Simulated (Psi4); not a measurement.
# C2H6Be (BeMe2) at OMP2/6-311+G(d,p) (density fitting for correlation)

Aim: the energy change on altering one bond length of C2H6Be (BeMe2) at OMP2/6-311+G** (density fitting for correlation), from 2 runs. 

Program for the calculation: Psi4 1.11.

1 further run of the same task is left out (it didn't finish).

## Step 1: The system as given

The species is C2H6Be (9 atoms), meant as a singlet with charge 0. SMILES: `[CH3][Be][CH3]`. Geometry: a GFN2-xTB relaxation, a rough one for these elements and not checked as a minimum.

Bond lengths: Be1–C2 1.725 Å, Be1–C6 1.726 Å, C2–H3 1.090 Å, C2–H4 1.091 Å, C2–H5 1.091 Å, C6–H7 1.091 Å, C6–H8 1.091 Å, C6–H9 1.091 Å. Some angles: C2–Be1–C6 178.8°, Be1–C2–H3 114.4°, Be1–C2–H4 114.2°, Be1–C2–H5 113.7°, Be1–C6–H7 113.9°, Be1–C6–H8 113.8°, Be1–C6–H9 114.4°, H3–C2–H4 104.5°, H3–C2–H5 104.5°, H4–C2–H5 104.5°.

## Step 2: A single-point energy at OMP2/6-311+G(d,p) (density fitting for correlation)

File calc.dat:

```
memory 1600 MB

molecule {
  0 1
  Be
  C 1 r2
  H 2 r3 1 a3
  H 2 r4 3 a4 1 d4
  H 2 r5 3 a5 4 d5
  C 1 r6 5 a6 2 d6
  H 6 r7 1 a7 5 d7
  H 6 r8 7 a8 1 d8
  H 6 r9 7 a9 8 d9

  r2 = 1.724858
  r3 = 1.089985
  a3 = 114.36356
  r4 = 1.090596
  a4 = 104.48539
  d4 = 125.58443
  r5 = 1.090543
  a5 = 104.53563
  d5 = 109.48433
  r6 = 1.726035
  a6 = 154.06563
  d6 = 179.56091
  r7 = 1.090566
  a7 = 113.92799
  d7 = 55.60645
  r8 = 1.090609
  a8 = 104.51289
  d8 = 124.85788
  r9 = 1.090529
  a9 = 104.51472
  d9 = 109.52977
  symmetry c1
}

set basis 6-311+G**
set reference rhf
set puream true
set e_convergence 1e-09
set d_convergence 1e-08
set scf_type pk
set num_frozen_docc 2

energy('omp2')
```

Launch:

```sh
psi4 -i calc.dat -o calc.out -n 1
```

calc.out (excerpt; [...] marks lines left out):

```text
[...]
  Running in c1 symmetry.
[...]
  Nuclear repulsion =   50.655532742557163
[...]
  Multiplicity = 1
[...]
  Nalpha       = 11
  Nbeta        = 11
[...]
    Number of basis functions: 102
[...]
   @RHF iter   1:   -93.68405908739422   -9.57959e-01   6.09992e-03 ADIIS/DIIS
[...]
   @RHF iter  10:   -93.89400402497947   -2.30216e-12   2.86301e-09 DIIS
[...]
    Orbital Energies [Eh]
    ---------------------
    Doubly Occupied:
       1A    -11.177632     2A    -11.177528     3A     -4.644003
       4A     -0.909465     5A     -0.907535     6A     -0.525402
       7A     -0.525291     8A     -0.518554     9A     -0.518434
      10A     -0.453930    11A     -0.418326
[...]
  @RHF Final Energy:   -93.89400402497947
   => Energetics <=
    Nuclear Repulsion Energy =             50.6555327425571633
    One-Electron Energy =                -225.5468734788142058
    Two-Electron Energy =                  80.9973367112775691
    Total Energy =                        -93.8940040249794663
[...]
 Multipole Moments:
 ------------------------------------------------------------------------------------
     Multipole            Electronic (a.u.)      Nuclear  (a.u.)        Total (a.u.)
 ------------------------------------------------------------------------------------
 L = 1.  Multiply by 2.5417464519 to convert [e a0] to [Debye]
 Dipole X            :         -0.0648759            0.0549905           -0.0098854
 Dipole Y            :         -0.0556685            0.0477977           -0.0078708
 Dipole Z            :          0.0012545           -0.0001105            0.0011441
 Magnitude           :                                                    0.0126878
[...]
	Warning: cc_lambda option is changed to TRUE
	For this residual convergence, default PCG convergence is:     1.00e-07
[...]
	DF-MP2 Total Energy (a.u.)         :   -94.26634649687530
[...]
	DF-MP2 Total Energy (a.u.)         :   -94.26909170234903
[...]
	DF-OMP2 Total Energy (a.u.)        :   -94.26909170235093
[...]
```

It took 59 s on 1 thread of Intel Xeon at 2.50GHz (Skylake/Cascade Lake), shared host; peak memory 0.39 GiB.

## Step 3: The distorted shape

File c2h6be.dat:

```
memory 1.6 GB

molecule {
  0 1
  Be     0.014095     0.033760    -0.861643
  C     -0.002660    -0.011300     1.725210
  H     -0.430930     0.877970     2.187650
  H      0.985420    -0.104880     2.177250
  H     -0.573860    -0.840100     2.144860
  C      0.010445     0.032230    -2.587673
  H     -0.987325     0.030010    -3.027883
  H      0.505665    -0.833620    -3.028683
  H      0.507075     0.891020    -3.040543
  symmetry c1
}

set puream true
set e_convergence 1e-09
set d_convergence 1e-08
set scf_type pk
set num_frozen_docc 2

energy("omp2/6-311+G**")
```

Launch:

```sh
psi4 -i c2h6be.dat -o c2h6be.out -n 1
```

c2h6be.out (excerpt; [...] marks lines left out):

```text
[...]
  Running in c1 symmetry.
[...]
  Nuclear repulsion =   45.446832421262357
[...]
  Multiplicity = 1
[...]
  Nalpha       = 11
  Nbeta        = 11
[...]
    Number of basis functions: 102
[...]
   @RHF iter   1:   -93.56299487670744   -1.08154e+00   6.11263e-03 ADIIS/DIIS
[...]
   @RHF iter  11:   -93.80096438470130   -8.08598e-12   3.22071e-09 DIIS
[...]
    Orbital Energies [Eh]
    ---------------------
    Doubly Occupied:
       1A    -11.207503     2A    -11.198603     3A     -4.729115
       4A     -0.927785     5A     -0.882412     6A     -0.540110
       7A     -0.540049     8A     -0.508738     9A     -0.508458
      10A     -0.465526    11A     -0.328076
[...]
  @RHF Final Energy:   -93.80096438470130
   => Energetics <=
    Nuclear Repulsion Energy =             45.4468324212623571
    One-Electron Energy =                -214.8228414858375572
    Two-Electron Energy =                  75.5750446798739119
    Total Energy =                        -93.8009643847013024
[...]
 Multipole Moments:
 ------------------------------------------------------------------------------------
     Multipole            Electronic (a.u.)      Nuclear  (a.u.)        Total (a.u.)
 ------------------------------------------------------------------------------------
 L = 1.  Multiply by 2.5417464519 to convert [e a0] to [Debye]
 Dipole X            :          0.0421956           -0.0348896            0.0073060
 Dipole Y            :          0.0993333           -0.0820043            0.0173291
 Dipole Z            :         -1.5269350            0.8752884           -0.6516466
 Magnitude           :                                                    0.6519179
[...]
	Warning: cc_lambda option is changed to TRUE
	For this residual convergence, default PCG convergence is:     1.00e-07
[...]
	DF-MP2 Total Energy (a.u.)         :   -94.17604518190788
[...]
	DF-MP2 Total Energy (a.u.)         :   -94.17971868802451
[...]
	DF-OMP2 Total Energy (a.u.)        :   -94.17971868802539
[...]
```

Run time: 57 s. Hardware: 1 thread of Intel Xeon at 2.50GHz (Skylake/Cascade Lake), shared host; peak memory 0.4 GiB.

## Step 4: Outcome

At OMP2/6-311+G** (density fitting for correlation), 2 core orbitals frozen:

| quantity | value |
| --- | --- |
| first shape: total energy | -94.26909 Eh |
| first shape: HOMO energy (Hartree–Fock orbitals) | -11.38 eV |
| first shape: LUMO energy (Hartree–Fock orbitals) | 0.80 eV |
| first shape: HOMO–LUMO gap (Hartree–Fock orbitals) | 12.18 eV |
| first shape: correlation energy (2 core orbitals frozen) | -375.1 mEh |
| distorted shape: total energy | -94.17972 Eh |
| distorted shape: HOMO energy (Hartree–Fock orbitals) | -8.93 eV |
| distorted shape: LUMO energy (Hartree–Fock orbitals) | 0.73 eV |
| distorted shape: HOMO–LUMO gap (Hartree–Fock orbitals) | 9.65 eV |
| distorted shape: correlation energy (2 core orbitals frozen) | -378.8 mEh |
| energy change with the Be1–C2 bond stretched from 1.725 to 2.587 Å | 2.432 eV |

**Reading.** One bond (distorted shape) is far stretched, which a spin-restricted single reference describes badly; perturbation theory on it can break down and give far too much correlation. With the Be1–C2 bond stretched from 1.725 to 2.587 Å the energy rises by 2.43 eV (235 kJ/mol). The first shape isn't relaxed at this level, so the change isn't measured from a minimum. A restricted reference can't describe the breaking bond well at this length.
